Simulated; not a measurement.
# ThRh2Ge2 (ThCr2Si2 type): the equilibrium volume

At what volume is ThRh2Ge2 (ThCr2Si2 type) free of pressure?

Method: DFT PBEsol, scalar-relativistic, plane waves, PAW.

2 further runs of the same task are left out: 1 that didn't finish, 1 set aside as unsound or not needed.

### 1 The system as given

It takes space group I4/mmm (No. 139, tetragonal). The conventional cell has a = 4.216 Å, b = 4.216 Å, c = 11.040 Å, α = 90.00°, β = 90.00°, γ = 90.00°. Around Th (site symmetry 4/mmm) lie 8 Ge at 3.29 Å and 8 Rh at 3.47 Å. Rh (site symmetry -4m2) is surrounded by 4 Ge at 2.51 Å. Around Ge (site symmetry 4mm) lie 4 Rh at 2.51 Å and 1 Ge at 2.78 Å.

Coordinates:

```xyz
5
Lattice="-2.1078 2.1078 5.5200 2.1078 -2.1078 5.5200 2.1078 2.1078 -5.5200" Properties=species:S:1:pos:R:3 pbc="T T T"
Th    0.0000    0.0000    0.0000
Rh    0.0000    2.1078    2.7600
Rh    2.1078    0.0000    2.7600
Ge    0.0000    0.0000    4.1289
Ge    0.0000    0.0000    6.9110
```

### 2 The first run (PBEsol, 6×6×6 mesh)

Contents of input.yaml:

```yaml
crystal:
  lattice:
    - [-2.1078195371, 2.1078195371, 5.5199828472]
    - [2.1078195371, -2.1078195371, 5.5199828472]
    - [2.1078195371, 2.1078195371, -5.5199828472]
  atoms:
    - { symbol: Th, position: [0.0, 0.0, 0.0] }
    - { symbol: Rh, position: [0.75, 0.25, 0.5] }
    - { symbol: Rh, position: [0.25, 0.75, 0.5] }
    - { symbol: Ge, position: [0.374, 0.374, 0.0] }
    - { symbol: Ge, position: [0.626, 0.626, 0.0] }
basis:
  ecutwfc: 420
  ecutrho_ratio: 4
kpoints:
  mp_grid: { grid: [6, 6, 6] }
hamiltonian:
  xc: pbesol
scf:
  occupations: { method: gaussian, width: 0.05 }
output:
  forces: true
  stress: true
  eigenvalues: true
```

Started as:

```
> dft run input.yaml --threads 4 --pin off --max-ram 8192MiB --backend cpu --events-out ev --progress --plain --runs-dir out
```

Output (excerpt; [...] marks lines left out):

```text
Warning: RAYON_NUM_THREADS=4 ignored (pool sized by the plan → 4); use --threads N
[...]
Pseudopotentials: kind: paw
Pseudopotential: Th, paw, valence charge 12, recommended cutoff 420 eV (normal), Th.paw
Pseudopotential: Rh, paw, valence charge 17, recommended cutoff 420 eV (normal), Rh.paw
Pseudopotential: Ge, paw, valence charge 14, recommended cutoff 420 eV (normal), Ge.paw
Functional definition: PBEsol
[...]
Crystal: 5 atoms, lattice volume = 98.099 Å³
Basis set: ecut = 420 eV, 1911 PW (Γ), FFT grids on a1+a3, a2+a3, a3, exchange–correlation on 60×60×90 points (8 copies of the dense FFT grid, shifted against one another)
Bands: 45, of which v1, the nominal top of the filled ones, is band 37 counted from 1 (36 counted from 0)
[...]
SCF converged after 8 iterations
Free energy (F): -34244.674952 eV
[...]
E sigma→0 (E₀):  -34244.672258 eV
Entropy (-TS):   -0.005388 eV (-1.078 meV/atom)
Fermi energy:    15.486001 eV
[...]
--- Forces (eV/Å), atoms counted from 1 ---
  atom   1  Th     0.00000000     0.00000000    -0.00000000
  atom   2  Rh     0.00000000     0.00000000     0.00000000
  atom   3  Rh     0.00000000     0.00000000     0.00000000
  atom   4  Ge    -0.00000000     0.00000000    -0.01953587
  atom   5  Ge     0.00000000    -0.00000000     0.01953587
[...]
--- Stress (GPa, compression-positive) ---
      -11.648853       0.000000       0.000000
        0.000000     -11.648853       0.000000
        0.000000       0.000000     -15.200566
  P = ⅓ Tr σ = -12.8328 GPa (-128.328 kbar)
--- Band table (eV; the first three rows and the last of 30) ---
[...]
```

It took 2.3 s on 4 threads of Arm Neoverse V2, shared host; peak memory 0.5 GiB.

In short: volume 19.620 Å³/atom, pressure -12.83 GPa, a metal on this mesh.

### 3 Shape and atoms relaxed at this volume (PBEsol, 6×6×6 mesh)

Changes to input.yaml since step 2:

```diff
@@ -24 +24,5 @@
   eigenvalues: true
+relax:
+  f_tol: 0.04
+  max_steps: 40
+  cell: { stress_tol: 0.4, fix: [volume] }
```

Started as:

```
> dft run input.yaml --threads 4 --pin off --max-ram 8192MiB --backend cpu --events-out ev --progress --plain --runs-dir out
```

Output:

```text
Warning: RAYON_NUM_THREADS=4 ignored (pool sized by the plan → 4); use --threads N
basis.fft_grid_basis auto: the FFT boxes are laid along the combinations [[1, 0, 1], [0, 1, 1], [0, 0, 1]] of the cell's own vectors, 4.216, 4.216 and 6.273 Å long. The dense box has 30×30×45 points. Along the cell's own vectors, as sized, it would have 45×45×45, 2.25 times as many. Of the 16 symmetry operations that the crystal satisfies within crystal.symmetry.tolerance (time reversal apart; of a slab, those that keep its plane) the dense box along the cell's own vectors carries 16, and the one as laid loses 12 of those. basis.fft_grid_basis: typed keeps the cell's own vectors: state it where this run's energies or levels are differenced outside the engine with another run's, or held beside a run that keeps those vectors.
Engine: dft, aarch64-unknown-linux-gnu
[... 5 set-up lines as earlier in the session ...]
  exchange = pbesol_x
  correlation = pbesol_c
Crystal: 5 atoms, lattice volume = 98.099 Å³
Basis set: ecut = 420 eV, 1911 PW (Γ), FFT grids on a1+a3, a2+a3, a3, exchange–correlation on 60×60×90 points (8 copies of the dense FFT grid, shifted against one another)
Bands: 45, of which v1, the nominal top of the filled ones, is band 37 counted from 1 (36 counted from 0)
Symmetry: 16 space group operations
Space group: I4/mmm (ITA 139), of the structure as read, at distance tolerance 4.6e-5 Å
k-points: 30 of 216
Non-local potential: Th, projectors of the file, l = 0: 3, l = 1: 2, l = 2: 2, l = 3: 3
Non-local potential: Rh, projectors of the file, l = 0: 3, l = 1: 2, l = 2: 2, l = 3: 1
Non-local potential: Ge, projectors of the file, l = 0: 2, l = 1: 2, l = 2: 3, l = 3: 1
PAW form: soft (Blöchl's): semilocal exchange-correlation on the pseudo side does not see the compensation charge
PAW frozen core: Th, regenerated for the run's functional, and the local potential with it (the file was generated under x = pbe(κ = 0.804, μ = 0.2195149727645171), c = pbe(β = 0.06672455060314922))
PAW frozen core: Rh, regenerated for the run's functional, and the local potential with it (the file was generated under x = pbe(κ = 0.804, μ = 0.2195149727645171), c = pbe(β = 0.06672455060314922))
PAW frozen core: Ge, regenerated for the run's functional, and the local potential with it (the file was generated under x = pbe(κ = 0.804, μ = 0.2195149727645171), c = pbe(β = 0.06672455060314922))
PAW one-centre angular grid: Th, 590 points (default); XC on 64 Gauss nodes
PAW one-centre angular grid: Rh, 590 points (default); XC on 64 Gauss nodes
PAW one-centre angular grid: Ge, 590 points (default); XC on 64 Gauss nodes
Initial density: superposition of atomic densities (neutral atoms: chi_scale 0, normalization atom), corrected by the library's trained network
Initial wavefunctions: pseudopotential atomic-orbital guess
Functional: x = pbesol(κ = 0.804, μ = 0.12345679012345678), c = pbesol(β = 0.046)
SCF iter   1: F=—  HF=-34244.684739 eV  |F-HF|=—  |Δ(HF+E_count)|=         —  Δρ=7.80e-3  dr2=9.00e-2  ethr=1.77e-3  ⟨swp⟩=5.3  Hψ=4357  notcnv=0
preconditioner: auto → Kerker (q_TF=auto, 2.603 Å⁻¹)  [metal: Δε(μ)=0.018 eV  Ē_g=13.953 eV  σ=0.050 eV  W_gap=0.20  n_scr=32 (ndim 8)  ℏωp=28.1 eV  f_vac=0.000  D(μ)=5.01/eV (n_scr^D=36)]
SCF iter   2: F=—  HF=-34244.676546 eV  |F-HF|=—  |Δ(HF+E_count)|=   8.19e-3  Δρ=2.87e-3  dr2=1.24e-2  ethr=1.22e-4  ⟨swp⟩=1.9  Hψ=1640  notcnv=0  defer=3
SCF iter   3: F=—  HF=-34244.675153 eV  |F-HF|=—  |Δ(HF+E_count)|=   1.39e-3  Δρ=7.98e-4  dr2=7.47e-4  ethr=1.67e-5  ⟨swp⟩=2.0  Hψ=1600  notcnv=0  defer=3
SCF iter   4: F=—  HF=-34244.675020 eV  |F-HF|=—  |Δ(HF+E_count)|=   1.33e-4  Δρ=3.35e-4  dr2=2.17e-4  ethr=1.01e-6  ⟨swp⟩=2.0  Hψ=2042  notcnv=0  defer=3
SCF iter   5: F=—  HF=-34244.674958 eV  |F-HF|=—  |Δ(HF+E_count)|=   6.21e-5  Δρ=1.20e-4  dr2=2.90e-5  ethr=2.93e-7  ⟨swp⟩=2.0  Hψ=2102  notcnv=0  defer=3
SCF iter   6: F=—  HF=-34244.674953 eV  |F-HF|=—  |Δ(HF+E_count)|=   5.59e-6  Δρ=4.96e-5  dr2=4.03e-6  ethr=3.92e-8  ⟨swp⟩=2.2  Hψ=1771  notcnv=0  defer=3
SCF iter   7: F=—  HF=-34244.674952 eV  |F-HF|=—  |Δ(HF+E_count)|=   9.13e-7  Δρ=1.58e-5  dr2=2.67e-7  ethr=5.45e-9  ⟨swp⟩=2.0  Hψ=1682  notcnv=0  defer=3
SCF iter   8: F=-34244.674952 eV  HF=-34244.674952 eV  |F-HF|=6.21e-9  |Δ(HF+E_count)|=   5.28e-8  Δρ=2.91e-6  dr2=1.04e-8  ethr=1.35e-10  ⟨swp⟩=8.5  Hψ=5390  notcnv=0
SCF 1 converged in 8 iterations: F = -34244.674952 eV  dr2 = 1.04e-8
relax step   1: F+E_penalty+E_count = -34244.67495162 eV  Δ(F+E_penalty+E_count) = +0.000e0 eV  max|allowed force component| = 1.954e-2 eV/Å  Δτ_max = 0.0000 Å  P = -12.833 GPa  Ω = 98.099 Å³  fix = [volume]  reactions: volume -12.833 GPa  (8 SCF iters, dr2 threshold 1.00e-7 eV, accepted)
[... 12 lines left out ...]
relax step   2: F+E_penalty+E_count = -34244.69896787 eV  Δ(F+E_penalty+E_count) = -2.402e-2 eV  max|allowed force component| = 1.577e-1 eV/Å  Δτ_max = 0.0063 Å  P = -12.957 GPa  Ω = 98.099 Å³  energy of the carried Pulay correction = -3.186e-5 eV  fix = [volume]  reactions: volume -12.957 GPa  (6 SCF iters, dr2 threshold 5.00e-7 eV, accepted)
[... 10 lines left out ...]
relax step   3: F+E_penalty+E_count = -34244.70167142 eV  Δ(F+E_penalty+E_count) = -2.704e-3 eV  max|allowed force component| = 1.592e-2 eV/Å  Δτ_max = 0.0133 Å  P = -13.232 GPa  Ω = 98.099 Å³  energy of the carried Pulay correction = -2.949e-5 eV  fix = [volume]  reactions: volume -13.232 GPa  (6 SCF iters, dr2 threshold 5.00e-7 eV, accepted)
[... 12 lines left out ...]
relax step   4: F+E_penalty+E_count = -34244.70171210 eV  Δ(F+E_penalty+E_count) = -4.068e-5 eV  max|allowed force component| = 1.593e-2 eV/Å  Δτ_max = 0.0000 Å  P = -13.232 GPa  Ω = 98.099 Å³  fix = [volume]  reactions: volume -13.232 GPa  stress off target by 1.17e-1 GPa on what of the cell is left free  SCF on the basis re-selected at this cell (its energy is not comparable with the rows above)  (6 SCF iters)
basis re-selected at this cell: Δ(F+E_penalty+E_count) = -4.068e-5 eV, ΔP = -0.000 GPa vs the last step (what re-selecting the basis moved, of the pressure what is left beyond the Pulay correction that the steps carried, after the strain that the cell walked since its last selection, with what the two solves' SCF thresholds leave and, on support functions, any second-order correction that the steps lacked; it is no measure of the basis error at this ecutwfc). This SCF's stress stands 1.17e-1 GPa from its target on what of the cell is left free (relax.cell.stress_tol is 4.00e-1 GPa) and its largest allowed force component is 1.59e-2 eV/Å (relax.f_tol is 4.00e-2 eV/Å): within both
SCF converged after 6 iterations
Free energy (F): -34244.701712 eV
Harris-Foulkes:  -34244.701712 eV  (|F-HF|=2.91e-11)
Internal energy: -34244.694997 eV  (E = F + TS)
E sigma→0 (E₀):  -34244.698355 eV
Entropy (-TS):   -0.006715 eV (-1.343 meV/atom)
Fermi energy:    15.491311 eV
--- Per-component energies (eV) ---
  E_band       = -506.495293
  E_kinetic    = 1591.893262
  E_local      = -9549.444618  (includes V_loc(G=0)·N_el)
  E_nonlocal   = 1714.225351
  E_hartree    = 3910.321915
  E_xc         = -976.204233
  E_vxc        = -861.982116  (∫ρ·V_xc dr)
  E_paw        = -22882.162222  (= ΣΔE_a)
  E_vpaw       = -1221.833578  (= ΣTr[D̂ρ^β])
  E_aug_tail   = 0.002383  (compensation charges beyond the density's cutoff)
  E_ewald      = -8055.852435
  E_core_change = 2.525600  (= ΣΔE_core)
  E_smearing   = -0.006715  (= −TS)
  E_closure    = -0.000000  (closes the sum)
  Σ components = -34244.701712   (vs F -34244.701712, Δ=0.00e0)
--- Forces (eV/Å), atoms counted from 1 ---
  atom   1  Th     0.00000000     0.00000000    -0.00000000
  atom   2  Rh     0.00000000     0.00000000     0.00000000
  atom   3  Rh     0.00000000     0.00000000     0.00000000
  atom   4  Ge     0.00000000    -0.00000000     0.01592921
  atom   5  Ge     0.00000000    -0.00000000    -0.01592921
  max |Σ_I F_I| component: 6.94e-18 eV/Å
--- Stress (GPa, compression-positive) ---
      -13.290332      -0.000000      -0.000000
       -0.000000     -13.290332      -0.000000
        0.000000       0.000000     -13.115427
  P = ⅓ Tr σ = -13.2320 GPa (-132.320 kbar)
--- Band table (eV; the first three rows and the last of 30) ---
  k-point 0: bands = ["-62.9415", "-62.9252", "-30.9506", "-30.9506", "-30.8425", "-30.8425", "-30.8258", "-30.8022", "-24.4905", "-8.9721", "-8.9364", "-8.9364", "-8.8934", "-8.8934", "-8.8812", "-8.8800", "-8.8755", "-8.8659", "-8.8620", "-2.3289", "-2.2136", "-2.2136", "4.6400", "7.3152", "9.7159", "11.4225", "11.4225", "11.5637", "12.5962", "13.1469", "13.1469", "13.3992", "13.7457", "14.2938", "14.2938", "14.3263", "14.4813", "15.2388", "16.2321", "16.2321", "17.2626", "17.2830", "17.4010", "17.6535", "17.6535"]
[... 3 lines left out ...]
--- Relaxed structure (3 steps of the walk, 3 accepted, 1 SCFs on fresh bases) ---
  F+E_penalty+E_count = -34244.70171210 eV   max|allowed force component| = 1.593e-2 eV/Å   (the final SCF, on the basis selected at the relaxed cell)
  cell:  # Å, volume = 98.0990 Å³
    - [-2.1363663730318705, 2.1363663730318705, 5.373448768010858]
    - [2.1363663730318705, -2.1363663730318705, 5.373448768010858]
    - [2.1363663730318705, 2.1363663730318705, -5.373448768010858]
  atoms:
    - { symbol: Th, position: [-1.5713123790382266e-20, -1.5713123790382185e-20, 8.08059828931482e-35] }
    - { symbol: Rh, position: [0.75, 0.25, 0.5] }
    - { symbol: Rh, position: [0.25, 0.75, 0.5] }
    - { symbol: Ge, position: [0.3746310004377651, 0.3746310004377651, 3.139526039126494e-36] }
    - { symbol: Ge, position: [0.6253689995622348, 0.6253689995622348, 4.1359688095879404e-35] }
```

It took 9.8 s on 4 threads of Arm Neoverse V2, shared host; peak memory 0.53 GiB.

The steps of the relaxation:

```tsv
step	energy from step 1 (meV/atom)	largest force component (eV/Å)	pressure (GPa)	volume (Å³/atom)
1	0.0	0.020	-12.83	19.620
2	-4.8	0.158	-12.96	19.620
3	-5.3	0.016	-13.23	19.620
4	-5.4	0.016	-13.23	19.620
```

Step 1 is the start. Step 4 repeats the geometry before it on a plane-wave basis chosen anew for the final cell, which leaves the energy as it was. The run keeps the 16 symmetry operations that it found, so it can't reach a distortion that breaks them.

Read off: volume 19.620 Å³/atom, pressure -13.23 GPa, a metal on this mesh.

(Continued in part 2 of 2.)
